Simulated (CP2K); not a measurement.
# PM6 run of SnHCl2O (SMILES [OH][Sn]([Cl])[Cl])

What is the vertical ionisation energy of SnHCl2O at PM6? 

The results are computed with CP2K 2026.2.

6 further runs of the same task are left out: 3 that didn't finish, 3 set aside as unsound or not needed.

### 1 The structure to begin with

SnHCl2O: 5 atoms, total charge 0, spin state doublet. SMILES: `[OH][Sn]([Cl])[Cl]`. The shape comes from GFN2-xTB, which is rough for such elements, and wasn't checked as a minimum. This is one conformer, not always the lowest.

Bond lengths: O1–Sn2 2.083 Å, Sn2–Cl3 2.404 Å, Sn2–Cl4 2.427 Å, O1–H5 0.957 Å. Angles: O1–Sn2–Cl3 103.6°, O1–Sn2–Cl4 104.4°, Cl3–Sn2–Cl4 108.6°, Sn2–O1–H5 122.1°.

### 2 Energy and forces at PM6

The input, run.inp:

```
&GLOBAL
  PROJECT run
  RUN_TYPE ENERGY_FORCE
  PRINT_LEVEL MEDIUM
&END GLOBAL

&FORCE_EVAL
  METHOD QS
  &DFT
    CHARGE 0
    MULTIPLICITY 2
    UKS T
    &QS
      METHOD PM6
      EPS_DEFAULT 1.0E-10
      &SE
        &COULOMB
          CUTOFF [angstrom] 50
          RC_RANGE [angstrom] 0
        &END COULOMB
        &EXCHANGE
          CUTOFF [angstrom] 50
          RC_RANGE [angstrom] 0
        &END EXCHANGE
      &END SE
    &END QS
    &POISSON
      PERIODIC NONE
      POISSON_SOLVER ANALYTIC
    &END POISSON
    &SCF
      SCF_GUESS ATOMIC
      EPS_SCF 1.0E-07
      MAX_SCF 150
      ADDED_MOS 8
      &DIAGONALIZATION
        ALGORITHM STANDARD
      &END DIAGONALIZATION
      &MIXING
        METHOD DIRECT_P_MIXING
        ALPHA 0.4
      &END MIXING
    &END SCF
    ! extra output
    &PRINT
      &MOMENTS
        PERIODIC F
        REFERENCE COM
        MAX_MOMENT 1
      &END MOMENTS
      &MO ON
        ENERGIES T
        OCCUPATION_NUMBERS T
        NDIGITS 6
        &EACH
          QS_SCF 0
        &END EACH
        ADD_LAST NUMERIC
      &END MO
      &HIRSHFELD OFF
      &END HIRSHFELD
    &END PRINT
  &END DFT
  ! atoms, cell and kinds
  &SUBSYS
    ! box in angstrom
    &CELL
      ABC [angstrom] 18.4 19.9 19
      PERIODIC NONE
    &END CELL
    &COORD
      SCALED T
      O    0.52058859   0.56411256   0.51588079
      Sn   0.54576304   0.46938543   0.47607816
      Cl   0.56568043   0.40276884   0.57987289
      Cl   0.43431957   0.43194673   0.42012711
      H    0.49583315   0.59723116   0.48836816
    &END COORD
  &END SUBSYS
  &PRINT
    &FORCES ON
    &END FORCES
  &END PRINT
&END FORCE_EVAL
```

On the command line:

```bash
OMP_NUM_THREADS=1 cp2k.psmp -i run.inp -o run.out
```

Output:

```text
CP2K| version string:                                       CP2K version 2026.2
[...]
 GLOBAL| Method name                                                        CP2K
[...]
 GLOBAL| Run type                                                   ENERGY_FORCE
[...]
                             - Atoms:                                          5
[...]
                             - Spherical basis functions:                     27
[...]
 Number of electrons:                                                         13
[...]
     1 P_Mix/Diag. 0.40E+00    0.0     0.49092938       -29.9029037277 -2.99E+01
[...]
    25 DIIS/Diag.  0.82E-07    0.0     0.00000007       -32.6856422487 -2.42E-13
  *** SCF run converged in    25 steps ***
  Core-core repulsion energy [eV]:                           1049.33033411249880
  Core Hamiltonian energy [eV]:                             -1465.54700630765865
  Two-electron integral energy [eV]:                         -946.40977126258679
  Electronic energy [eV]:                                   -1938.75189193895221
  Total energy [eV]:                                         -889.42155782645330
  Atomic reference energy [eV]:                               886.01955900245900
  Heat of formation [kcal/mol]:                               -78.45196282051884
[...]
 SE_DIPOLE| Moment [Debye]         -2.95939274      -1.45288554       3.44947032
 SE_DIPOLE| Derivative [a.u.]       0.00000000       0.00000000       0.00000000
 ENERGY| Total FORCE_EVAL ( QS ) energy [hartree]            -32.685642248663427
 FORCES| Atomic forces [hartree/bohr]
 FORCES|   Atom     x               y               z               |f|
 FORCES|      1  7.79397291E-03 -1.97232125E-02 -1.22778891E-02   2.45050543E-02
 FORCES|      2 -2.83721645E-02  1.28358738E-02  2.18588581E-02   3.80466694E-02
 FORCES|      3 -3.91665726E-04  9.65990656E-03 -1.64507178E-02   1.90812294E-02
 FORCES|      4  1.83496568E-02  6.19941579E-03  6.29093181E-03   2.03646381E-02
 FORCES|      5  2.62020050E-03 -8.97198364E-03  5.78817083E-04   9.36466606E-03
 FORCES| Sum     5.55111512E-17  1.94289029E-16 -3.88578059E-16
 FORCES| Total atomic force                                       4.37975596E-16
[...]
```

Wall time 0.51 s (1 thread of Arm Neoverse N1, shared host); peak memory 0.14 GiB.

### 3 The singlet cation

The input, calc.inp:

```
&GLOBAL
  PROJECT calc
  RUN_TYPE ENERGY_FORCE
  PRINT_LEVEL MEDIUM
&END GLOBAL

&FORCE_EVAL
  METHOD QS
  &DFT
    CHARGE 1
    &QS
      METHOD PM6
      EPS_DEFAULT 1.0E-10
      &SE
        &COULOMB
          CUTOFF [angstrom] 50
          RC_RANGE [angstrom] 0
        &END COULOMB
        &EXCHANGE
          CUTOFF [angstrom] 50
          RC_RANGE [angstrom] 0
        &END EXCHANGE
      &END SE
    &END QS
    &POISSON
      PERIODIC NONE
      POISSON_SOLVER ANALYTIC
    &END POISSON
    &SCF
      SCF_GUESS ATOMIC
      EPS_SCF 1.0E-07
      MAX_SCF 30
      &OT
        MINIMIZER DIIS
        PRECONDITIONER FULL_ALL
      &END OT
      &OUTER_SCF
        EPS_SCF 1.0E-07
        MAX_SCF 8
      &END OUTER_SCF
    &END SCF
    &PRINT
      &MOMENTS
        PERIODIC F
        REFERENCE COM
        MAX_MOMENT 1
      &END MOMENTS
      &MO_CUBES
        NLUMO 1
        NHOMO -1
        WRITE_CUBE F
      &END MO_CUBES
      &HIRSHFELD OFF
      &END HIRSHFELD
    &END PRINT
  &END DFT
  &SUBSYS
    &CELL
      ABC 18.4 19.9 19
      PERIODIC NONE
    &END CELL
    &COORD
      SCALED T
      O    0.52058859   0.56411256   0.51588079
      Sn   0.54576304   0.46938543   0.47607816
      Cl   0.56568043   0.40276884   0.57987289
      Cl   0.43431957   0.43194673   0.42012711
      H    0.49583315   0.59723116   0.48836816
    &END COORD
  &END SUBSYS
  &PRINT
    &FORCES ON
    &END FORCES
  &END PRINT
&END FORCE_EVAL
```

On the command line:

```bash
OMP_NUM_THREADS=1 cp2k.psmp calc.inp > calc.out
```

Output:

```text
CP2K| version string:                                       CP2K version 2026.2
[...]
 GLOBAL| Method name                                                        CP2K
[...]
 GLOBAL| Run type                                                   ENERGY_FORCE
[...]
                             - Atoms:                                          5
[...]
                             - Spherical basis functions:                     27
[...]
 Number of electrons:                                                         24
[...]
     1 OT DIIS     0.15E+00    0.0     0.28441076       -29.6924172693 -2.97E+01
[...]
     9 OT DIIS     0.15E+00    0.0     0.00000005       -32.3367457676 -2.65E-12
  *** SCF run converged in     9 steps ***
  Core-core repulsion energy [eV]:                           1049.33033411249880
  Core Hamiltonian energy [eV]:                             -1424.39832298960846
  Two-electron integral energy [eV]:                        -1009.71922575129418
  Electronic energy [eV]:                                   -1929.25793586525583
  Total energy [eV]:                                         -879.92760175275680
  Atomic reference energy [eV]:                               886.01955900245900
  Heat of formation [kcal/mol]:                               140.48388267715316
[...]
 SE_DIPOLE| Moment [Debye]         -3.75732517      -1.37062542       4.07910187
 SE_DIPOLE| Derivative [a.u.]       0.00000000       0.00000000       0.00000000
 *** WARNING in qs_scf_post_se.F:140 :: Printing of MO cube files not ***
 *** implemented for Semi-Empirical method.                           ***
 ENERGY| Total FORCE_EVAL ( QS ) energy [hartree]            -32.336745767553197
 FORCES| Atomic forces [hartree/bohr]
 FORCES|   Atom     x               y               z               |f|
 FORCES|      1  2.13912536E-02 -4.40644472E-02 -1.74563304E-02   5.19998529E-02
 FORCES|      2 -6.35568434E-02  1.05105227E-02  4.90602215E-02   8.09743711E-02
 FORCES|      3  3.32558292E-03  2.05887310E-02 -3.61654236E-02   4.17479725E-02
 FORCES|      4  4.03122592E-02  1.22889980E-02  9.81071040E-03   4.32706338E-02
 FORCES|      5 -1.47225225E-03  6.76195428E-04 -5.24917798E-03   5.49350857E-03
 FORCES| Sum    -2.77555756E-16 -7.21644966E-16 -1.94289029E-16
 FORCES| Total atomic force                                       7.97218215E-16
[...]
```

Run time: 0.85 s. Hardware: 1 thread of Arm Neoverse N1, shared host; peak memory 0.14 GiB.

### 4 Outcome

Level: PM6.

| quantity | value |
| --- | --- |
| doublet SnHCl2O: total energy | -32.68564 Eh |
| doublet SnHCl2O: dipole moment | 4.77 D |
| doublet SnHCl2O: HOMO energy (highest over α and β) | -9.61 eV |
| doublet SnHCl2O: LUMO energy (lowest over α and β) | -3.60 eV |
| doublet SnHCl2O: heat of formation at this unrelaxed shape | -78.5 kcal/mol |
| doublet SnHCl2O: largest force on an atom | 1.956 eV/Å |
| singlet cation: total energy | -32.33675 Eh |
| singlet cation: heat of formation at this unrelaxed shape | 140.5 kcal/mol |
| singlet cation: largest force on an atom | 4.164 eV/Å |
| vertical ionisation energy (to the singlet cation) | 9.494 eV |

**Reading.** Removing an electron at fixed nuclei costs 9.49 eV (219 kcal/mol). The largest force (doublet SnHCl2O) is 1.96 eV/Å: the shape isn't a stationary point for this species at this level. Only the singlet of the ionised species was computed; a triplet could lie lower.
